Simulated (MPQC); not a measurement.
# KOH (SMILES [OH][K]) at 6 levels

Wanted: a comparison of 6 runs (HF/STO-3G, HF/6-31G, HF/def2-SVP, SVWN5/6-31G, PBE0/def2-SVP, PBE0/6-311G**) of KOH. 

Program for the calculation: MPQC 2.3.1.

4 further runs of the same task are left out: 1 that didn't finish, 3 set aside as unsound or not needed.

### 1 The structure to begin with

KOH has 3 atoms, charge 0, and is taken as a singlet. SMILES: `[OH][K]`. The coordinates come from a PBE0-D4/def2-TZVP relaxation.

Bond lengths: O1–K2 2.210 Å, O1–H3 0.955 Å. Angles: K2–O1–H3 180.0°.

### 2 Energy and gradient at HF/STO-3G (run 1)

Contents of mol.in:

```
% HKO
molecule<Molecule>: (
    symmetry = c1
    unit = angstrom
    { atoms geometry } = {
        O  [ -0.368800 0.046800 -0.196900 ]
        K  [ 1.559600 -0.315600 0.819400 ]
        H  [ -1.201800 0.204000 -0.635700 ]
    }
)
basis<GaussianBasisSet>: (
    name = "STO-3G"
    molecule = $:molecule
    basisdir = "."
    puream = yes
)
mpqc: (
    checkpoint = no
    savestate = no
    restart = no
    do_energy = yes
    do_gradient = yes
    optimize = no
    mole<CLHF>: (
        molecule = $:molecule
        basis = $:basis
        total_charge = 0
        memory = 1000000000
        print_evals = yes
        maxiter = 120
        value_accuracy = 1e-08
        guess_wavefunction<CLHF>: (
            molecule = $:molecule
            total_charge = 0
            memory = 1000000000
            value_accuracy = 1e-3
            basis<GaussianBasisSet>: (
                name = "STO-3G"
                molecule = $:molecule
            )
        )
    )
)
```

The basis set STO-3G is read from a file made from the Basis Set Exchange's data (not shown).

Command:

```sh
mpqc -o mol.out mol.in
```

What it wrote:

```text
MPQC: Massively Parallel Quantum Chemistry
[...]
      CLSCF::init: total charge = 0
[...]
      nbasis = 19
[...]
      iter     1 energy = -666.6764509019 delta = 5.29518e-01
[...]
  LUMO is    15   A =   0.173312
  total scf energy = -667.3941863908
[...]
Value of the MolecularEnergy: -667.3941863908
  Gradient of the MolecularEnergy:
      1   -0.0507745064
      2    0.0096107420
      3   -0.0267375075
      4    0.0136590413
      5   -0.0025788489
      6    0.0071948147
      7    0.0371154651
      8   -0.0070318931
      9    0.0195426928
  Function Parameters:
    value_accuracy    = 3.341338e-09 (1.000000e-08) (computed)
[...]
      symmetry = c1
[...]
```

Run time: 0.18 s. Hardware: 1 thread of Arm Neoverse V2, shared host.

### 3 Energy and forces at HF/6-31G (run 2)

Contents of run.in:

```
% emacs should use -*- KeyVal -*- mode
molecule<Molecule>: (
    symmetry = c1
    unit = bohr
    { atoms geometry } = {
        O  [ -0.69693099 0.08843918 -0.37208707 ]
        K  [ 2.94721686 -0.59639756 1.54844159 ]
        H  [ -2.27107286 0.38550413 -1.20129890 ]
    }
)
basis<GaussianBasisSet>: (
    name = "6-31G"
    molecule = $:molecule
    basisdir = "."
    puream = yes
)
mpqc: (
    checkpoint = no
    savestate = no
    restart = no
    do_energy = yes
    do_gradient = yes
    optimize = no
    mole<CLHF>: (
        molecule = $:molecule
        basis = $:basis
        total_charge = 0
        memory = 1000000000
        print_evals = yes
        maxiter = 120
        value_accuracy = 1e-08
        guess_wavefunction<CLHF>: (
            molecule = $:molecule
            total_charge = 0
            memory = 1000000000
            value_accuracy = 1e-3
            basis<GaussianBasisSet>: (
                name = "STO-3G"
                molecule = $:molecule
            )
        )
    )
)
```

The basis set 6-31G is read from a file made from the Basis Set Exchange's data (not shown).

Command:

```sh
mpqc run.in > run.out
```

What it wrote:

```text
MPQC: Massively Parallel Quantum Chemistry
[...]
      CLSCF::init: total charge = 0
[...]
      nbasis = 19
[...]
      iter     1 energy = -666.6764508463 delta = 5.29518e-01
[...]
  LUMO is    15   A =   0.002671
  total scf energy = -674.5425382701
[...]
Value of the MolecularEnergy: -674.5425382701
  Gradient of the MolecularEnergy:
      1   -0.0006724587
      2    0.0001122246
      3   -0.0003588254
      4    0.0045168721
      5   -0.0008454912
      6    0.0023815192
      7   -0.0038444134
      8    0.0007332666
      9   -0.0020226939
  Function Parameters:
    value_accuracy    = 9.816156e-09 (1.000000e-08) (computed)
[...]
      symmetry = c1
[...]
```

Wall time 1.1 s (1 thread of Arm Neoverse V2, shared host).

Runs 3 to 5 aren't shown in full; the table further down has their settings and results.

### 4 Energy and gradient at PBE0/6-311G(d,p) (run 6)

Contents of job.in:

```
% emacs should use -*- KeyVal -*- mode
molecule<Molecule>: (
  symmetry = c1
  unit = bohr
  { atoms geometry } = {
    O  [ -0.69693099 0.08843918 -0.37208707 ]
    K  [ 2.94721686 -0.59639756 1.54844159 ]
    H  [ -2.27107286 0.38550413 -1.20129890 ]
  }
)
basis<GaussianBasisSet>: (
  name = "6-311G**"
  molecule = $:molecule
  basisdir = "."
  puream = yes
)
mpqc: (
  checkpoint = no
  savestate = no
  restart = no
  do_energy = yes
  do_gradient = yes
  optimize = no
  mole<CLKS>: (
    molecule = $:molecule
    basis = $:basis
    total_charge = 0
    memory = 1000000000
    print_evals = yes
    maxiter = 120
    value_accuracy = 1e-08
    functional<SumDenFunctional>: (
      a0 = 0.25
      coefs = [ 0.75 1 ]
      funcs: [ <PBEXFunctional>: () <PBECFunctional>: () ]
    )
    integrator<RadialAngularIntegrator>: ( grid = xfine )
    guess_wavefunction<CLHF>: (
      molecule = $:molecule
      total_charge = 0
      memory = 1000000000
      value_accuracy = 1e-3
      basis<GaussianBasisSet>: (
        name = "STO-3G"
        molecule = $:molecule
      )
    )
  )
)
```

The basis set 6-311G** is read from a file made from the Basis Set Exchange's data (not shown).

Command:

```sh
mpqc job.in > job.out
```

What it wrote:

```text
MPQC: Massively Parallel Quantum Chemistry
[...]
      CLSCF::init: total charge = 0
[...]
      nbasis = 19
[...]
      iter     1 energy = -666.6764508463 delta = 5.29518e-01
[...]
  WARNING: BeckeIntegrationWeight usually uses the atomic maximum
           probability radius, however this is not available for
[...]
  Integrated electron density error = 0.036419830979
  iter     1 energy = -673.6234278252 delta = 1.17387e-01
[...]
  Integrated electron density error = 0.000022403554
  iter    22 energy = -675.5216292928 delta = 3.63064e-07
  Integrated electron density error = 0.000022403606
  iter    23 energy = -675.5216292928 delta = 1.71049e-07
  Integrated electron density error = 0.000022403604
  iter    24 energy = -675.5216292928 delta = 2.92397e-08
[...]
  LUMO is    15   A =  -0.035235
  total scf energy = -675.5216292928
[...]
  Integrated electron density error = 0.000022361568
  Total Gradient:
[...]
Value of the MolecularEnergy: -675.5216292928
  Gradient of the MolecularEnergy:
      1   -0.0082080560
      2    0.0015285135
      3   -0.0040912538
      4    0.0080227881
      5   -0.0014956521
      6    0.0039920949
      7    0.0001852679
      8   -0.0000328614
      9    0.0000991589
  Closed Shell Kohn-Sham (CLKS) Parameters:
    Function Parameters:
[...]
        symmetry = c1
[...]
```

Wall time 27 s (1 thread of Arm Neoverse V2, shared host); peak memory 0.42 GiB.

### 5 The series

```csv
run,level,starting guess,integration grid,energy (Eh),HOMO energy (eV),LUMO energy (eV),HOMO–LUMO gap (eV),wall time
1,HF/STO-3G,STO-3G,–,-667.394186,-2.97,4.72,7.69,0.18 s
2,HF/6-31G,STO-3G,–,-674.542538,-8.19,0.07,8.26,1.1 s
3,HF/def2-SVP,3-21G,–,-674.459137,-8.33,0.13,8.46,0.68 s
4,SVWN5/6-31G,STO-3G,xfine,-673.419836,-2.91,-1.36,1.55,7.2 s
5,PBE0/def2-SVP,STO-2G,xfine,-675.362309,-4.28,-0.91,3.37,14 s
6,PBE0/6-311G**,STO-3G,xfine,-675.521629,-4.26,-0.96,3.31,27 s
```

### 6 Outcome

| quantity | value |
| --- | --- |
| run 6: total energy | -675.52163 Eh |
| run 6: HOMO energy | -4.26 eV |
| run 6: LUMO energy | -0.96 eV |
| run 6: HOMO–LUMO gap | 3.31 eV |
| run 6: largest force on an atom | 0.478 eV/Å |

In words: The HOMO–LUMO gap runs from 1.55 eV (SVWN5/6-31G) to 8.46 eV (HF/def2-SVP). The two ends differ in method and basis. Totals of different functionals can't be ranked against each other. In run 1 the basis is minimal, so the values are rough. All runs together took 51 s, the longest 27 s.
